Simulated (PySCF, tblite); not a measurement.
**C3H4F2GeO: geometry, infrared bands and NMR shifts**

Wanted: the infrared bands and NMR shifts of C3H4F2GeO (`O=C/C=[C](/F)[GeH2][F]`), by calculation.

The runs use tblite 0.8.0 and PySCF 2.14.0, with density-fitted response routines of our own; the level of theory stands in each step. All values are computed, except where a source is named. Atoms are numbered from 0 throughout.

## Step 1: The starting structure

11 atoms, charge 0, multiplicity 1; geometry from: force field or distance geometry start.

Bonds of the start (Å): O0–C1 1.28, C1–C2 1.45, C2–C3 1.32, C3–F4 1.36, C3–Ge5 1.92, Ge5–F6 1.75, C1–H7 1.07, C2–H8 1.10, Ge5–H9 1.54, Ge5–H10 1.56.

## Step 2: Geometry optimisation with GFN2-xTB

The job: settings as JSON, then the geometry in Å.

```
{"job": {"kind": "relax", "xc": "GFN2-xTB", "basis": "xTB"}, "charge": 0, "multiplicity": 1}
O     -0.430700    -1.610500    -0.095300
C     -1.454600    -0.897000     0.197800
C     -1.208000     0.524900     0.335600
C     -0.007300     1.033500     0.125600
F      0.256100     2.362800     0.248400
Ge     1.490300    -0.088300    -0.325200
F      1.317400    -0.827000    -1.898200
H     -2.405500    -1.368600     0.359900
H     -2.032000     1.203100     0.591200
H      1.681800    -1.093800     0.830500
H      2.797900     0.763400    -0.396500
```

Started as:

```
$ OMP_NUM_THREADS=1 python probes_run.py task.json out
```

One launch serves the whole session: the jobs run in the order shown.

Standard output:

```text
step      E/eV     max force
  0    -650.25441    4.854
  1    -650.41993    4.221
  2    -650.55690    0.768
  3    -650.58636    0.452
  4    -650.62327    0.494
  5    -650.63411    0.440
  6    -650.65942    0.340
  7    -650.66843    0.272
  8    -650.67870    0.246
  9    -650.68332    0.175
 10    -650.68713    0.166
 11    -650.69037    0.173
 12    -650.69436    0.219
 13    -650.69838    0.180
 14    -650.70194    0.160
 15    -650.70503    0.141
 16    -650.70817    0.155
 17    -650.71117    0.158
 18    -650.71346    0.114
 19    -650.71499    0.120
 20    -650.71619    0.102
 21    -650.71743    0.107
 22    -650.71873    0.111
 23    -650.71981    0.089
 24    -650.72051    0.061
 25    -650.72100    0.049
 26    -650.72139    0.052
 27    -650.72172    0.045
 28    -650.72202    0.053
 29    -650.72231    0.050
 30    -650.72265    0.058
 31    -650.72304    0.056
 32    -650.72342    0.051
 33    -650.72370    0.047
 34    -650.72387    0.033
 35    -650.72402    0.039
 36    -650.72419    0.039
 37    -650.72438    0.051
 38    -650.72452    0.044
 39    -650.72462    0.024
 40    -650.72467    0.023
 41    -650.72472    0.025
 42    -650.72476    0.021
 43    -650.72479    0.012
 44    -650.72480    0.008
```

The steps of the relaxation: (not every step is listed)

| step | energy from step 0 (eV) | largest force (eV/Å) |
| --- | --- | --- |
| 0 | 0.0000 | 4.8542 |
| 1 | -0.1655 | 4.2207 |
| 2 | -0.3025 | 0.7676 |
| 3 | -0.3320 | 0.4522 |
| 4 | -0.3689 | 0.4936 |
| 5 | -0.3797 | 0.4397 |
| 6 | -0.4050 | 0.3398 |
| 7 | -0.4140 | 0.2724 |
| 8 | -0.4243 | 0.2455 |
| 11 | -0.4360 | 0.1734 |
| 14 | -0.4475 | 0.1598 |
| 17 | -0.4568 | 0.1577 |
| 20 | -0.4618 | 0.1023 |
| 23 | -0.4654 | 0.0891 |
| 26 | -0.4670 | 0.0521 |
| 29 | -0.4679 | 0.0497 |
| 32 | -0.4690 | 0.0514 |
| 35 | -0.4696 | 0.0390 |
| 38 | -0.4701 | 0.0440 |
| 39 | -0.4702 | 0.0241 |
| 40 | -0.4703 | 0.0227 |
| 41 | -0.4703 | 0.0247 |
| 42 | -0.4703 | 0.0206 |
| 43 | -0.4704 | 0.0124 |
| 44 | -0.4704 | 0.0083 |

Close pairs (by a distance rule), those that changed most:

| bond | before (Å) | after (Å) | change (Å) |
| --- | --- | --- | --- |
| O0–C1 | 1.282 | 1.210 | -0.072 |
| C3–Ge5 | 1.925 | 1.991 | +0.066 |
| Ge5–H9 | 1.544 | 1.492 | -0.052 |
| Ge5–H10 | 1.562 | 1.512 | -0.050 |
| C1–H7 | 1.074 | 1.102 | +0.028 |
| C3–F4 | 1.361 | 1.336 | -0.025 |
| C2–H8 | 1.097 | 1.080 | -0.018 |
| C2–C3 | 1.321 | 1.335 | +0.014 |

The next job starts from the end point, and lists it.

## Step 3: Vibrational analysis with GFN2-xTB

The job: settings as JSON, then the geometry in Å.

```
{"job": {"kind": "ir", "xc": "GFN2-xTB", "basis": "xTB"}, "charge": 0, "multiplicity": 1}
O     -0.531713    -1.664746     0.090967
C     -1.445918    -0.887050     0.240614
C     -1.262592     0.552927     0.296889
C     -0.011138     0.996372     0.159630
F      0.256347     2.304081     0.220637
Ge     1.594178    -0.120462    -0.214986
F      1.353136    -0.696265    -1.837031
H     -2.480522    -1.250105     0.351130
H     -2.112437     1.201107     0.448786
H      1.924247    -1.297687     0.640643
H      2.721835     0.864497    -0.423243
```

Standard output:

```text
mode    cm-1     km/mol
  1      78.1      7.74
  2     101.5      4.90
  3     142.1     12.66
  4     178.9     36.63
  5     255.4     19.19
  6     262.0      3.93
  7     318.3      5.61
  8     400.3      4.87
  9     487.3    120.44
 10     512.2      7.42
 11     546.7     30.60
 12     554.7     51.18
 13     673.9    106.12
 14     739.8    117.88
 15     788.1    157.23
 16     826.7     34.10
 17     934.2      6.34
 18    1021.9     59.29
 19    1161.4     71.39
 20    1234.9     19.74
 21    1352.3     39.05
 22    1596.4    290.22
 23    1718.3    114.47
 24    1913.1    278.99
 25    2027.0    318.00
 26    2832.2     80.86
 27    3084.6     11.28
```

The strongest bands and the atoms that carry them (share of the mass-weighted mode):

| cm⁻¹ | km/mol | atoms |
| --- | --- | --- |
| 487 | 120.4 | F6 74 %, Ge5 21 % |
| 674 | 106.1 | H10 74 %, H9 17 % |
| 740 | 117.9 | C1 40 %, C2 20 %, O0 14 %, F4 11 % |
| 788 | 157.2 | H9 51 %, H10 46 % |
| 1596 | 290.2 | C2 42 %, C3 41 % |
| 1718 | 114.5 | C1 52 %, O0 33 % |
| 1913 | 279.0 | H10 94 % |
| 2027 | 318.0 | H9 93 % |

## Step 4: Shielding tensors: PBE0/pcSseg-1

Settings changed since step 3:

```diff
@@ -1,2 +1,2 @@
-{"job": {"kind": "ir", "xc": "GFN2-xTB", "basis": "xTB"}, "charge": 0, "multiplicity": 1}
+{"job": {"kind": "nmr", "xc": "PBE0", "basis": "pcSseg-1"}, "charge": 0, "multiplicity": 1}
 O     -0.531713    -1.664746     0.090967
```

Level: GIAO PBE0/pcSseg-1 NMR shielding, non-relativistic, gas phase.

Standard output:

```text
coarse grid: 48624 points
cycle   1  E = -2467.4660439994  dE =  3.636e-01  |g| = 1.326e+00  |ddm| = 3.231e+00
cycle   2  E = -2466.7594895443  dE =  7.066e-01  |g| = 2.316e+00  |ddm| = 2.548e+00
cycle   3  E = -2467.6709437692  dE = -9.115e-01  |g| = 4.089e-01  |ddm| = 2.068e+00
cycle   4  E = -2467.6983560659  dE = -2.741e-02  |g| = 1.343e-01  |ddm| = 3.737e-01
cycle   5  E = -2467.7006762769  dE = -2.320e-03  |g| = 5.176e-02  |ddm| = 1.162e-01
cycle   6  E = -2467.7010750212  dE = -3.987e-04  |g| = 9.572e-03  |ddm| = 3.522e-02
cycle   7  E = -2467.7010883215  dE = -1.330e-05  |g| = 2.994e-03  |ddm| = 6.779e-03
cycle   8  E = -2467.7010901116  dE = -1.790e-06  |g| = 1.148e-03  |ddm| = 3.112e-03
final grid: 102568 points
cycle   9  E = -2467.7010096655  dE =  7.086e-07  |g| = 2.293e-03  |ddm| = 3.148e-03
cycle  10  E = -2467.7010064799  dE =  3.186e-06  |g| = 4.636e-03  |ddm| = 4.988e-03
cycle  11  E = -2467.7010107088  dE = -4.229e-06  |g| = 2.304e-04  |ddm| = 3.326e-03
cycle  12  E = -2467.7010107185  dE = -9.613e-09  |g| = 3.727e-05  |ddm| = 1.783e-04
cycle  13  E = -2467.7010107187  dE = -2.783e-10  |g| = 9.250e-06  |ddm| = 3.765e-05
converged SCF energy = -2467.7010107187

GIAO shielding tensors (ppm)
atom      isotropic    diamagn.    paramagn.     s11        s22        s33       span
  0 O     -278.997     404.423    -683.420   -837.515   -376.900    377.423   1214.938
  1 C       -9.457     247.301    -256.758    -96.420    -36.246    104.293    200.713
  2 C       64.437     260.789    -196.352    -41.173     91.606    142.877    184.050
  3 C      -16.173     256.664    -272.836   -119.806      5.554     65.734    185.540
  4 F      239.690     475.763    -236.073     69.140    206.169    443.762    374.622
  5 Ge    1356.052    2752.550   -1396.498   1231.111   1362.599   1474.444    243.333
  6 F      424.471     475.858     -51.387    387.134    413.308    472.971     85.837
  7 H       21.906      27.365      -5.459     20.204     21.758     23.756      3.551
  8 H       25.083      31.360      -6.277     20.959     24.888     29.403      8.444
  9 H       25.525      27.387      -1.862     19.471     20.841     36.263     16.791
 10 H       26.219      27.062      -0.843     20.107     21.480     37.070     16.964
```

Wall time 22 s (1 thread of Arm Neoverse V1, shared host); peak memory 0.69 GiB.

The references, computed at this level on geometries of the same kind, shield at (ppm): 1H TMS 31.72, 13C TMS 186.9, 19F CFCl3 170.9, 17O H2O 336.1, 73Ge GeMe4 1331. Their shielding less the atom's gives the shift. The references are single molecules in the gas phase, so shifts against H2O, NH3, PH3, H3PO4 or CFCl3 are not on the usual liquid scales and can be off by tens of ppm. Atoms listed in one row are averaged.

| atoms | environment | σ (ppm) | δ (ppm) |
| --- | --- | --- | --- |
| C3 | β carbon of a C=C–C=O unit | -16.2 | 203.1 |
| C1 | aldehyde carbonyl carbon | -9.5 | 196.4 |
| C2 | α carbon of a C=C–C=O unit | 64.4 | 122.5 |
| H7 | hydrogen on an aldehyde carbonyl carbon | 21.91 | 9.81 |
| H8 | hydrogen on an α carbon of a C=C–C=O unit | 25.08 | 6.63 |
| H9, H10 | hydrogen on a germanium bonded to C, F | 25.87 | 5.84 |
| O0 | aldehyde oxygen | -279.0 | 615.1 |
| F4 | vinylic fluorine | 239.7 | -68.7 |
| F6 | fluorine bonded to Ge | 424.5 | -253.5 |
| Ge5 | germanium bonded to C, F, 2 H | 1356 | -25 |

Charges from the same density, by scheme (e):

| atoms | Mulliken | IAO | Hirshfeld | ESP fit |
| --- | --- | --- | --- | --- |
| O0 | -0.39 | -0.39 | -0.19 | -0.43 |
| C1 | 0.30 | 0.25 | 0.13 | 0.41 |
| C2 | -0.23 | -0.26 | -0.09 | -0.39 |
| C3 | 0.03 | 0.11 | 0.04 | 0.21 |
| F4 | -0.25 | -0.24 | -0.06 | -0.15 |
| Ge5 | 0.84 | 0.96 | 0.42 | 0.49 |
| F6 | -0.50 | -0.53 | -0.26 | -0.30 |

Mayer bond orders: O0–C1 1.88, C1–C2 1.05, C2–C3 1.70, C3–F4 0.92, C3–Ge5 0.76, Ge5–F6 0.81.

## Step 5: Summary of results

```
                                                              quantity                    value
                             strongest single infrared mode (GFN2-xTB)    2027 cm⁻¹, 318 km/mol
                                          zero-point energy (GFN2-xTB)            36.8 kcal/mol
                                13C shifts against TMS (PBE0/pcSseg-1)  203.1, 196.4, 122.5 ppm
1H shifts against TMS (PBE0/pcSseg-1, means over atoms taken as alike)     9.81, 6.63, 5.84 ppm
                                17O shifts against H2O (PBE0/pcSseg-1)                615.1 ppm
                              19F shifts against CFCl3 (PBE0/pcSseg-1)        -68.7, -253.5 ppm
                             73Ge shifts against GeMe4 (PBE0/pcSseg-1)                  -25 ppm
```

In words: The optimisation took 44 steps and gained 0.470 eV; among the close pairs (by a distance rule), O0–C1 changed most, from 1.282 to 1.210 Å. No mode is imaginary among the 27: a minimum at this level. The strongest single mode, at 2027 cm⁻¹, moves mainly H9. GFN2-xTB is a fitted tight-binding method: band positions and strengths are rough. Its intensities can rank the bands wrongly. The most deshielded hydrogen is H7 (hydrogen on an aldehyde carbonyl carbon), at 9.81 ppm: the formyl region, downfield of aromatic protons. At PBE0/pcSseg-1: The widest tensor belongs to O0: span 1215 ppm, with a paramagnetic part of -683 ppm. Spin-orbit coupling is left out, which matters for shieldings and couplings at and beside the heavy atoms.
